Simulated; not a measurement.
This was printed by a script on the DFT code, driven from Python, for a single point in a Gaussian basis of CH6BNS, SMILES BNCS. What did the script look like? Settings: B97, pcseg-2 basis, multiplicity 1.

Contents of `ch6bns.xyz`:
```text
10

B    -1.24590    0.91130   -0.04500
N    -0.02070    0.53160    0.67140
C     0.29610   -0.86030    0.36750
S     1.07120   -1.05430   -1.31270
H    -1.33540    0.95370   -1.25570
H    -2.23310    1.33140    0.56190
H     0.78640    1.15930    0.35640
H    -0.51300   -1.51200    0.51160
H     1.10840   -1.17740    1.14510
H     2.16900   -0.33450   -0.99760
```

Output of `python ch6bns.py`:
```text
INFO E = -14134.755359 eV = -519.4426786 Ha
converged: True  doubts: none
```

The script that was run (others could print the same):

`ch6bns.py`
```python
"""Single point of CH6BNS."""

import logging
import sys
import warnings

import dft

logging.basicConfig(stream=sys.stdout, format="%(levelname)s %(message)s")
logger = logging.getLogger("calc")
logger.setLevel(logging.INFO)

warnings.simplefilter("ignore", dft.DeckWarning)

ch6bns = dft.Crystal.molecule_from_extxyz("ch6bns.xyz")

setup = ch6bns.calculation().basis(gaussian="pcseg-2").functional(dft.LibraryFunctional("B97"))
outcome = setup.run(threads=1, backend="cpu")
data = outcome.report

logger.info(f"E = {data['free_energy_ev']:.6f} eV = {data['free_energy_ev'] / 27.211386246:.7f} Ha")
print("converged:", data["converged"], " doubts:", data["published_state_doubts"] or "none")
```

What to keep in mind:
- Total energies depend on the basis set; only differences at equal settings carry meaning.
- The geometry is a force-field or estimated start, not a minimum of this method, and the basis set is short of its limit.
- Hardware and time: 13 s on 1 thread of Arm Neoverse V1, with other jobs on the host, peak memory 0.41 GiB.
